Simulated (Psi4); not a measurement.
# IF (iodine monofluoride) at TPSS/def2-TZVP (core potential)

Aim: the vertical singlet–triplet gap of IF (iodine monofluoride) at TPSS/def2-TZVP (core potential), from 2 runs. 

The results are computed with Psi4 1.11.

20 further runs of the same task are left out: 20 that didn't finish.

### 1 The system as given

IF: 2 atoms, total charge 0, spin state singlet. SMILES: `FI`. The bond length is the measured one.

Bond lengths: F1–I2 1.910 Å.

### 2 A single-point energy at TPSS/def2-TZVP (core potential)

The input, input.json:

```json
{
 "schema_name": "qcschema_input",
 "schema_version": 1,
 "molecule": {
  "schema_name": "qcschema_molecule",
  "schema_version": 2,
  "symbols": ["F", "I"],
  "geometry": [0.0, 0.0, 0.0, 0.0, 0.0, 3.60892147],
  "molecular_charge": 0,
  "molecular_multiplicity": 1,
  "fix_symmetry": "c1"
 },
 "driver": "energy",
 "model": {
  "method": "tpss",
  "basis": "def2-TZVP"
 },
 "keywords": {
  "puream": true,
  "e_convergence": 1e-09,
  "d_convergence": 1e-08,
  "scf_type": "pk",
  "dft_radial_points": 99,
  "dft_spherical_points": 590
 }
}
```

The run is started by

```
psi4 --qcschema input.json -n 1 --memory 1600MB
```

stdout:

```text
[...]
    !!!  WARNING: ECP capability is in beta. Please check occupations closely.  !!!
[...]
  Running in c1 symmetry.
[...]
  Nuclear repulsion =   62.345496257085365
[...]
  Multiplicity = 1
[...]
  Nalpha       = 17
  Nbeta        = 17
[...]
    Number of basis functions: 81
[...]
   @RKS iter   1:  -397.26150968089757   -2.09304e+00   9.18502e-03 DIIS/ADIIS
[...]
   @RKS iter  11:  -397.45661228838833   -1.19371e-12   1.54337e-09 DIIS
[...]
    Orbital Energies [Eh]
    ---------------------
    Doubly Occupied:
       1A    -24.422962     2A     -6.700856     3A     -4.766246
       4A     -4.742848     5A     -4.742848     6A     -1.879814
       7A     -1.872748     8A     -1.872748     9A     -1.853637
      10A     -1.853637    11A     -1.109136    12A     -0.668371
      13A     -0.437814    14A     -0.388103    15A     -0.388103
      16A     -0.253602    17A     -0.253602
[...]
  @RKS Final Energy:  -397.45661228838833
   => Energetics <=
    Nuclear Repulsion Energy =             62.3454962570853652
    One-Electron Energy =                -781.0341406501578376
    Two-Electron Energy =                 353.7942370555296066
    DFT Exchange-Correlation Energy =     -32.5622049508455120
    Empirical Dispersion Energy =           0.0000000000000000
    VV10 Nonlocal Energy =                  0.0000000000000000
    Total Energy =                       -397.4566122883883281
[...]
 Multipole Moments:
 ------------------------------------------------------------------------------------
     Multipole            Electronic (a.u.)      Nuclear  (a.u.)        Total (a.u.)
 ------------------------------------------------------------------------------------
 L = 1.  Multiply by 2.5417464519 to convert [e a0] to [Debye]
 Dipole X            :         -0.0000001            0.0000000           -0.0000001
 Dipole Y            :         -0.0000000            0.0000000           -0.0000000
 Dipole Z            :         17.1968409          -16.5027648            0.6940760
 Magnitude           :                                                    0.6940760
[...]
```

The result, in JSON:

```text
{
 "driver": "energy",
 "model": {
  "method": "tpss",
  "basis": "def2-TZVP"
 },
 "success": true,
 "return_result": -397.4566122883883,
 "properties": {
  "calcinfo_nbasis": 81,
  "calcinfo_nmo": 81,
  "calcinfo_nalpha": 17,
  "calcinfo_nbeta": 17,
  "calcinfo_natom": 2,
  "nuclear_repulsion_energy": 62.345496257085365,
  "return_energy": -397.4566122883883,
  "scf_one_electron_energy": -781.0341406501578,
  "scf_two_electron_energy": 353.7942370555296,
  "scf_xc_energy": -32.56220495084551,
  "scf_dipole_moment": [-9.873492671193696e-08, -1.950829458156566e-08, 0.6940760375879265],
  "scf_total_energy": -397.4566122883883,
  "scf_iterations": 11
 }
}
```

It took 6.3 s on 1 thread of AMD EPYC 9R45 (Zen 5), shared host; peak memory 0.82 GiB.

### 3 The triplet

The input, fi.json:

```json
{
  "schema_name": "qcschema_input",
  "schema_version": 1,
  "molecule": {
    "schema_name": "qcschema_molecule",
    "schema_version": 2,
    "symbols": ["F", "I"],
    "geometry": [0.0, 0.0, 0.0, 0.0, 0.0, 3.60892147],
    "molecular_charge": 0,
    "molecular_multiplicity": 3,
    "fix_symmetry": "c1",
    "fix_com": true,
    "fix_orientation": true
  },
  "driver": "energy",
  "model": {
    "method": "tpss",
    "basis": "def2-TZVP"
  },
  "keywords": {
    "reference": "uks",
    "puream": true,
    "e_convergence": 1e-09,
    "d_convergence": 1e-08,
    "scf_type": "pk",
    "dft_radial_points": 99,
    "dft_spherical_points": 590,
    "maxiter": 100,
    "scf_properties": ["LOWDIN_CHARGES", "DIPOLE", "MAYER_INDICES"]
  }
}
```

The run is started by

```
psi4 --qcschema fi.json -n 1 --memory 1600MB
```

stdout:

```text
[...]
    !!!  WARNING: ECP capability is in beta. Please check occupations closely.  !!!
[...]
  Running in c1 symmetry.
[...]
  Nuclear repulsion =   62.345496257085365
[...]
  Multiplicity = 3
[...]
  Nalpha       = 18
  Nbeta        = 16
[...]
    Number of basis functions: 81
[...]
   @UKS iter   1:  -397.17499246329612   -2.00619e+00   9.31050e-03 DIIS/ADIIS
[...]
   @UKS iter  12:  -397.38161955329053   -2.04636e-12   8.07757e-09 DIIS
[...]
   @S^2 Observed:                2.003039091E+00
[...]
    Orbital Energies [Eh]
    ---------------------
    Alpha Occupied:
       1A    -24.399510     2A     -6.711410     3A     -4.768168
       4A     -4.764781     5A     -4.750889     6A     -1.887835
       7A     -1.886898     8A     -1.875532     9A     -1.872585
      10A     -1.869786    11A     -1.101829    12A     -0.693184
      13A     -0.438806    14A     -0.398366    15A     -0.377893
      16A     -0.297539    17A     -0.264519    18A     -0.179782
    Alpha Virtual:
      19A      0.127099    20A      0.141138    21A      0.143632
      22A      0.145331    23A      0.148479    24A      0.172049
      25A      0.192459    26A      0.218977    27A      0.278239
[...]
  @UKS Final Energy:  -397.38161955329053
   => Energetics <=
    Nuclear Repulsion Energy =             62.3454962570853652
    One-Electron Energy =                -780.9345156803058217
    Two-Electron Energy =                 353.7896571346625478
    DFT Exchange-Correlation Energy =     -32.5822572647326467
    Empirical Dispersion Energy =           0.0000000000000000
    VV10 Nonlocal Energy =                  0.0000000000000000
    Total Energy =                       -397.3816195532905340
[...]
 Multipole Moments:
 ------------------------------------------------------------------------------------
     Multipole            Electronic (a.u.)      Nuclear  (a.u.)        Total (a.u.)
 ------------------------------------------------------------------------------------
 L = 1.  Multiply by 2.5417464519 to convert [e a0] to [Debye]
 Dipole X            :          0.0000000            0.0000000            0.0000000
 Dipole Y            :          0.0000000            0.0000000            0.0000000
 Dipole Z            :        -89.5894710           90.2230367            0.6335658
 Magnitude           :                                                    0.6335658
[...]
```

The result, in JSON:

```text
{
 "driver": "energy",
 "model": {
  "method": "tpss",
  "basis": "def2-TZVP"
 },
 "success": true,
 "return_result": -397.38161955329053,
 "properties": {
  "calcinfo_nbasis": 81,
  "calcinfo_nmo": 81,
  "calcinfo_nalpha": 18,
  "calcinfo_nbeta": 16,
  "calcinfo_natom": 2,
  "nuclear_repulsion_energy": 62.345496257085365,
  "return_energy": -397.38161955329053,
  "scf_one_electron_energy": -780.9345156803058,
  "scf_two_electron_energy": 353.78965713466255,
  "scf_xc_energy": -32.58225726473265,
  "scf_dipole_moment": [1.0582504064913328e-09, 6.264975102734453e-09, 0.6335657832112389],
  "scf_total_energy": -397.38161955329053,
  "scf_iterations": 12
 }
}
```

Run time: 11 s. Hardware: 1 thread of AMD EPYC 9R45 (Zen 5), shared host; peak memory 0.82 GiB.

### 4 Summary of results

Level: TPSS/def2-TZVP (core potential).

| quantity | value |
| --- | --- |
| singlet: total energy | -397.45661 Eh |
| singlet: dipole moment | 1.76 D |
| singlet: HOMO energy | -6.90 eV |
| singlet: LUMO energy | -4.40 eV |
| singlet: HOMO–LUMO gap | 2.50 eV |
| triplet: total energy | -397.38162 Eh |
| triplet: dipole moment | 1.61 D |
| triplet: HOMO energy (highest over α and β) | -4.89 eV |
| triplet: ⟨S²⟩ | 2.003 |
| vertical energy of the triplet above the singlet | 2.041 eV |

**Reading.** At this shape the triplet lies 2.04 eV (47 kcal/mol) above the singlet.
